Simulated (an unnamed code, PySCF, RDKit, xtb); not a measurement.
# C2H8Si2: a search for the lowest isomer

Only the formula C2H8Si2 is given. Aim: find the structure of lowest free energy at 1000 K, then its properties.

Plan: many cheap relaxations first (GFN2-xTB), then density-functional screening, relaxation at PBE-D3(BJ)/def2-SVP, vibrations and a final energy. The numbers are computed, not measured.

4 further runs of the same task are left out: 4 set aside as unsound or not needed.

## 1. Drawing up candidates

A program enumerates the bonding patterns with one Lewis structure each (two rings at most, one unusual centre or charged pair), with their diastereomers. O–O, O–halogen and N–halogen bonds and N–N–N chains are not drawn. That gives 57 candidates.

c019 [CH][SiH2][SiH2]C; c022 C[SiH2][C][SiH3] (triplet); c050 CC[Si][SiH3] (triplet); c083 C[Si@@H]1C[SiH2]1; c125 C=C([SiH3])[SiH3]; c130 C=[SiH][SiH2]C; c152 C/C=[SiH]/[SiH3]; c166 CC[SiH]=[SiH2]; c176 [SiH3]/C=C/[SiH3]; c177 [CH]C([SiH3])[SiH3]; c178 [SiH3][C]C[SiH3]; c220 C/[SiH]=[SiH]/C; c230 C[SiH2]C[SiH] (triplet); c235 C/[SiH]=C\[SiH3]; c259 [CH]C[SiH2][SiH3] (triplet); c268 CC(=[SiH2])[SiH3]; c280 C1[SiH2]C[SiH2]1; c293 [CH]C[SiH2][SiH3]; c315 C[C][SiH2][SiH3]; c324 [CH+]=[Si@H-](C)[SiH3]; c396 C[Si][SiH2]C; c448 [SiH3][C@@H]1C[SiH2]1; c461 [CH][SiH2]C[SiH3] (triplet); c463 [SiH3][SiH]1CC1; c466 [CH]C([SiH3])[SiH3] (triplet); c494 C[SiH2]C=[SiH2]; c516 C[Si](C)=[SiH2]; c525 C[SiH](C)[SiH] (triplet); c529 [SiH3][C]C[SiH3] (triplet); c534 C[Si]C[SiH3] (triplet); c541 C[C@H]([SiH])[SiH3] (triplet); c542 C/[SiH]=[SiH]\C; c564 C=[Si](C)[SiH3]; c576 CC[SiH2][SiH] (triplet); c606 [SiH]CC[SiH3]; c608 CC[Si][SiH3]; c685 CC1[SiH2][SiH2]1; c731 [SiH2]=CC[SiH3]; c732 C[C][SiH2][SiH3] (triplet); c752 [CH][SiH2]C[SiH3]; and 17 more.

Candidates are built by distance geometry, with a force field where one applies, in up to four conformers (letters a to d). 1 start with atoms placed at random is added, to find patterns that the rules miss.

## 2. First filter: tight binding

All 81 starts are relaxed the same way. One of them, c986b (enumerated, embedded by distance geometry and MMFF94), in full:

Input file start.xyz:

```xyz
12
c986b
C     -0.952739    -0.047319     1.120630
C     -0.609033    -2.304898    -1.030939
Si     0.023627    -1.509905     0.541172
Si    -2.209954    -3.209832    -0.576289
H     -0.422078     0.412041     1.975943
H     -0.988459     0.663853     0.313005
H     -1.925751    -0.298448     1.423371
H      0.170486    -2.509739     1.645322
H      1.414248    -1.081831     0.297976
H     -0.764704    -1.496929    -1.761909
H      0.096027    -3.002504    -1.385213
H     -3.301226    -2.199745    -0.351510
```

Launch:

```console
xtb start.xyz --gfn 2 --opt
```

What it wrote, shortened:

```text
* xtb version 6.7.1
[...]
          :  # basis functions                  36          :
[...]
          :  # electrons                        24          :
[...]
          :  Hamiltonian                  GFN2-xTB          :
[...]
          :  net charge                          0          :
          :  unpaired electrons                  0          :
[...]
   *** convergence criteria satisfied after 13 iterations ***
[...]
   *** GEOMETRY OPTIMIZATION CONVERGED AFTER 21 ITERATIONS ***
[...]
   *** convergence criteria satisfied after 3 iterations ***
[...]
         ::                     SUMMARY                     ::
         :::::::::::::::::::::::::::::::::::::::::::::::::::::
         :: total energy             -11.735957008680 Eh    ::
         :: gradient norm              0.000505203714 Eh/a0 ::
         :: HOMO-LUMO gap              2.335561743268 eV    ::
         ::.................................................::
         :: SCC energy               -11.881045204501 Eh    ::
         :: -> isotropic ES            0.017604346589 Eh    ::
         :: -> anisotropic ES          0.001136434252 Eh    ::
         :: -> anisotropic XC         -0.006286709683 Eh    ::
         :: -> dispersion             -0.008353895754 Eh    ::
         :: repulsion energy           0.145088195822 Eh    ::
         :: add. restraining           0.000000000000 Eh    ::
         :: total charge               0.000000000000 e     ::
         :::::::::::::::::::::::::::::::::::::::::::::::::::::
[...]
        12        2.0000           -0.3153516              -8.5812 (HOMO)
        13                         -0.2295213              -6.2456 (LUMO)
[...]
          | TOTAL ENERGY              -11.735957008680 Eh   |
          | GRADIENT NORM               0.000505203714 Eh/α |
          | HOMO-LUMO GAP               2.335561743268 eV   |
           -------------------------------------------------
[...]
```

## 3. Distinct minima at GFN2-xTB

81 of the 81 relaxations converged; 10 ended on a minimum already found. 71 distinct structures remain, the lowest 22 here:

```
label  start           SMILES after     spin  energy (kcal/mol)           note
c280a  drawn       C1[SiH2]C[SiH2]1  singlet                0.0               
c176a  drawn      [SiH3]/C=C/[SiH3]  singlet                1.4               
c125a  drawn      C=C([SiH3])[SiH3]  singlet                2.4               
c791a  drawn       C1C[SiH2][SiH2]1  singlet                2.7               
c177a  drawn      [SiH3]/C=C\[SiH3]  singlet                2.7  bonds changed
c293a  drawn        C=C[SiH2][SiH3]  singlet                9.6  bonds changed
c770a  drawn        C=C[SiH2][SiH3]  singlet                9.9               
c293b  drawn        C=C[SiH2][SiH3]  singlet                9.9  bonds changed
c448a  drawn  [SiH3][C@@H]1C[SiH2]1  singlet               12.1               
c315a  drawn      CC(=[SiH2])[SiH3]  singlet               14.2  bonds changed
c608b  drawn           CC[Si][SiH3]  singlet               15.5               
c494a  drawn        C[SiH2]C=[SiH2]  singlet               16.2               
c608a  drawn           CC[Si][SiH3]  singlet               16.6               
c324a  drawn       C/[SiH]=C\[SiH3]  singlet               16.8  bonds changed
c990b  drawn          CC[SiH2][SiH]  singlet               17.4               
c731a  drawn        [SiH2]=CC[SiH3]  singlet               17.4               
c019a  drawn        C[SiH2]C=[SiH2]  singlet               17.5  bonds changed
c463a  drawn        [SiH3][SiH]1CC1  singlet               17.5               
c990a  drawn          CC[SiH2][SiH]  singlet               18.1               
c606b  drawn          [SiH]CC[SiH3]  singlet               18.1               
c396a  drawn           C[Si][SiH2]C  singlet               18.2               
c893b  drawn           C[Si]C[SiH3]  singlet               18.4
```

GFN2-xTB has no spin polarisation, so it can't rank spin states and is rough for open shells.

## 4. Single points on the low minima

A choice of the minima (the low ones first, few conformers of a pattern, up to a cap) and the lowest that fell apart get a single point at r2SCAN-D4/def2-SVP on the tight-binding geometry, and one at HF/STO-3G for comparison. The lowest singlets are also tried as triplets at the same geometry (label ending in t). Within 30 kcal/mol but not screened, among others: c293b, c463a, c990a, c606b, c396a, c893b, c396b, c752a, c954a, c800a and 17 more. The first, c280a:

Input file input.yaml:

```yaml
crystal:
  periodic: [false, false, false]
  atoms:
    - {symbol: C, position_ang: [-2.006060, -0.222601, -0.170629]}
    - {symbol: C, position_ang: [0.638896, -0.313569, -0.412079]}
    - {symbol: Si, position_ang: [-0.574100, -0.626251, 1.041819]}
    - {symbol: Si, position_ang: [-0.792705, 0.093536, -1.623572]}
    - {symbol: H, position_ang: [-2.700638, -1.042852, -0.335176]}
    - {symbol: H, position_ang: [-2.609457, 0.636752, 0.110702]}
    - {symbol: H, position_ang: [-0.575346, -2.001177, 1.548719]}
    - {symbol: H, position_ang: [-0.440199, 0.308413, 2.161746]}
    - {symbol: H, position_ang: [1.340698, 0.500682, -0.250002]}
    - {symbol: H, position_ang: [1.234323, -1.178280, -0.694462]}
    - {symbol: H, position_ang: [-0.927305, -0.841800, -2.743450]}
    - {symbol: H, position_ang: [-0.792076, 1.468001, -2.131276]}
basis:
  gaussian: {orbitals: def2-SVP}
scf: {lower_state_search: off}
hamiltonian: {xc: {name: r2SCAN}, dispersion: d4}
total_charge: 0
```

Launch:

```console
dft run input.yaml --threads 2 --pin off --max-ram 4350MiB --events-out events.jsonl --progress --plain --runs-dir runs
```

What it wrote, shortened:

```text
Warning: RAYON_NUM_THREADS=2 ignored (pool sized by the plan → 2); use --threads N
Functional definition: r2SCAN
  name "r2SCAN"
[...]
1172 factors; their error is unknown
[...]
mean field -17950.16280761 eV, -659.6563161223 hartree, gradient 3.9e-6 eV, S^2 0.000000; 0 other end points of the search recorded, 0 dependent functions left out
reference -17950.16281862 eV, -659.6563165268 hartree; 24, 24 occupied and 80, 80 virtual orbitals, 1172 factors
Total energy: -17950.22984151 eV, -659.6587795729 hartree
Checks for a lower state left out: stability, starts, cluster_reference, orbital_swaps, neighbouring_geometries, increment
```

It took 2.8 s on 2 threads of Intel Xeon at 2.50GHz (Skylake/Cascade Lake), shared host.

Relative energies in kcal/mol, each column from its lowest structure that stays in one piece:

```
 label                  SMILES     spin  GFN2-xTB  HF/STO-3G  r2SCAN-D4/def2-SVP
 c280a        C1[SiH2]C[SiH2]1  singlet       0.0        0.0                 0.0
 c791a        C1C[SiH2][SiH2]1  singlet       2.7       13.0                14.8
 c125a       C=C([SiH3])[SiH3]  singlet       2.4       37.2                23.3
 c770a         C=C[SiH2][SiH3]  singlet       9.9       34.3                23.4
 c293a         C=C[SiH2][SiH3]  singlet       9.6       34.9                23.6
 c176a       [SiH3]/C=C/[SiH3]  singlet       1.4       35.6                24.4
 c324a        C/[SiH]=C\[SiH3]  singlet      16.8       67.1                25.4
 c494a         C[SiH2]C=[SiH2]  singlet      16.2       67.6                26.3
 c019a         C[SiH2]C=[SiH2]  singlet      17.5       66.9                26.4
 c448a   [SiH3][C@@H]1C[SiH2]1  singlet      12.1       44.1                26.5
 c177a       [SiH3]/C=C\[SiH3]  singlet       2.7       38.3                26.7
 c315a       CC(=[SiH2])[SiH3]  singlet      14.2       77.1                35.7
 c731a         [SiH2]=CC[SiH3]  singlet      17.4       78.5                40.5
 c608a            CC[Si][SiH3]  singlet      16.6       49.5                47.7
 c608b            CC[Si][SiH3]  singlet      15.5       52.2                47.8
 c990b           CC[SiH2][SiH]  singlet      17.4       57.0                49.8
  c139  [CH4].[Si][CH][SiH3] ‡  singlet      38.8       99.0                54.9
c125at       C=C([SiH3])[SiH3]  triplet         –          –               116.4
c280at        C1[SiH2]C[SiH2]1  triplet         –          –               137.9
c791at        C1C[SiH2][SiH2]1  triplet         –          –               140.2
```

‡ marks the bonded skeleton alone, with all bonds drawn single: no Lewis structure was assigned that passes a check against the bond lengths.

Measured from c280a, GFN2-xTB misplaces c990b by 32 kcal/mol against r2SCAN-D4/def2-SVP, so minima dropped on its energies alone could hide the lowest isomer.

## 5. Refinement at PBE-D3(BJ)/def2-SVP

3 candidates are relaxed at PBE-D3(BJ)/def2-SVP (chosen among the lowest in one piece). The first, c280a:

Input file input.yaml:

```yaml
crystal:
  periodic: [false, false, false]
  atoms:
    - symbol: C
      position_ang: [-2.006060, -0.222601, -0.170629]
    - symbol: C
      position_ang: [0.638896, -0.313569, -0.412079]
    - symbol: Si
      position_ang: [-0.574100, -0.626251, 1.041819]
    - symbol: Si
      position_ang: [-0.792705, 0.093536, -1.623572]
    - symbol: H
      position_ang: [-2.700638, -1.042852, -0.335176]
    - symbol: H
      position_ang: [-2.609457, 0.636752, 0.110702]
    - symbol: H
      position_ang: [-0.575346, -2.001177, 1.548719]
    - symbol: H
      position_ang: [-0.440199, 0.308413, 2.161746]
    - symbol: H
      position_ang: [1.340698, 0.500682, -0.250002]
    - symbol: H
      position_ang: [1.234323, -1.178280, -0.694462]
    - symbol: H
      position_ang: [-0.927305, -0.841800, -2.743450]
    - symbol: H
      position_ang: [-0.792076, 1.468001, -2.131276]
basis:
  gaussian: {orbitals: def2-SVP}
hamiltonian: {xc: {name: PBE}, dispersion: d3bj}
scf: {lower_state_search: off}
relax: {f_tol: 0.003}
```

Launch:

```console
dft run input.yaml --threads 2 --pin off --max-ram 4350MiB --events-out events.jsonl --progress --plain --runs-dir runs
```

What it wrote, shortened:

```text
Warning: RAYON_NUM_THREADS=2 ignored (pool sized by the plan → 2); use --threads N
[...]
Functional definition: PBE
  name "PBE"
[...]
1172 factors; their error is unknown
[...]
mean field -17941.41873727 eV, -659.3349774641 hartree, gradient 7.4e-7 eV, S^2 0.000000; 0 other end points of the search recorded, 0 dependent functions left out
[...]
reference -17941.41877608 eV, -659.3349788907 hartree; 24, 24 occupied and 80, 80 virtual orbitals, 1172 factors
[...]
Atom 8 at     1.391439     0.524896    -0.247377 Å, force     0.000094    -0.000129    -0.000179 eV/Å
Atom 9 at     1.285604    -1.206188    -0.706235 Å, force    -0.000219    -0.000002    -0.000089 eV/Å
Atom 10 at    -0.927401    -0.872358    -2.733450 Å, force    -0.000010     0.000021    -0.000125 eV/Å
Atom 11 at    -0.788343     1.490223    -2.100986 Å, force     0.000013     0.000091     0.000028 eV/Å
Dipole moment:    -0.000043    -0.000757    -0.000196 e Å
Checks for a lower state left out: stability, starts, cluster_reference, orbital_swaps, neighbouring_geometries, increment
```

Wall time 15 s (2 threads of Intel Xeon at 2.50GHz (Skylake/Cascade Lake), shared host).

Energy change by step (eV): 0.0000, -0.1174, -0.1749, -0.1766, -0.1767, -0.1767.

After the run. Bond lengths: C1–Si3 1.918 Å, C2–Si3 1.918 Å, C1–Si4 1.918 Å, C2–Si4 1.918 Å, C1–H5 1.108 Å, C1–H6 1.108 Å, Si3–H7 1.507 Å, Si3–H8 1.507 Å, C2–H9 1.108 Å, C2–H10 1.108 Å, Si4–H11 1.507 Å, Si4–H12 1.507 Å. Some angles: C1–Si3–C2 92.1°, Si3–C1–Si4 87.9°, Si3–C2–Si4 87.9°, C1–Si4–C2 92.1°, C1–Si3–H7 113.9°, C1–Si3–H8 113.8°, C2–Si3–H7 113.9°, C2–Si3–H8 113.8°, Si3–C1–H5 115.0°, Si3–C1–H6 115.0°.

## 6. The relaxed candidates

```
label     spin  r2SCAN-D4/def2-SVP (kcal/mol)  PBE-D3(BJ)/def2-SVP, relaxed (kcal/mol)  time
c280a  singlet                            0.0                                      0.0  15 s
c791a  singlet                           14.8                                     12.1  41 s
c125a  singlet                           23.3                                     24.3  20 s
```

c280a: Bond lengths: C1–Si3 1.918 Å, C2–Si3 1.918 Å, C1–Si4 1.918 Å, C2–Si4 1.918 Å, C1–H5 1.108 Å, C1–H6 1.108 Å, Si3–H7 1.507 Å, Si3–H8 1.507 Å, C2–H9 1.108 Å, C2–H10 1.108 Å, Si4–H11 1.507 Å, Si4–H12 1.507 Å. Some angles: C1–Si3–C2 92.1°, Si3–C1–Si4 87.9°, Si3–C2–Si4 87.9°, C1–Si4–C2 92.1°, C1–Si3–H7 113.9°, C1–Si3–H8 113.8°, C2–Si3–H7 113.9°, C2–Si3–H8 113.8°, Si3–C1–H5 115.0°, Si3–C1–H6 115.0°.

c791a: Bond lengths: C1–C2 1.560 Å, C2–Si3 1.932 Å, C1–Si4 1.932 Å, Si3–Si4 2.347 Å, C1–H5 1.111 Å, C1–H6 1.110 Å, C2–H7 1.111 Å, C2–H8 1.110 Å, Si3–H9 1.508 Å, Si3–H10 1.507 Å, Si4–H11 1.507 Å, Si4–H12 1.508 Å. Some angles: C1–C2–Si3 98.6°, C2–C1–Si4 98.6°, C2–Si3–Si4 76.2°, C1–Si4–Si3 76.2°, C1–C2–H7 110.3°, C1–C2–H8 114.8°, Si3–C2–H7 107.7°, Si3–C2–H8 117.9°, C2–C1–H5 110.3°, C2–C1–H6 114.8°.

c125a: Bond lengths: C1–C2 1.355 Å, C2–Si3 1.887 Å, C2–Si4 1.887 Å, C1–H5 1.106 Å, C1–H6 1.106 Å, Si3–H7 1.506 Å, Si3–H8 1.506 Å, Si3–H9 1.506 Å, Si4–H10 1.506 Å, Si4–H11 1.506 Å, Si4–H12 1.506 Å. Some angles: C1–C2–Si3 120.0°, C1–C2–Si4 120.0°, Si3–C2–Si4 119.9°, C2–C1–H5 122.3°, C2–C1–H6 122.3°, C2–Si3–H7 110.5°, C2–Si3–H8 109.7°, C2–Si3–H9 110.5°, C2–Si4–H10 110.5°, C2–Si4–H11 110.5°.

(Continued in part 2 of 3.)
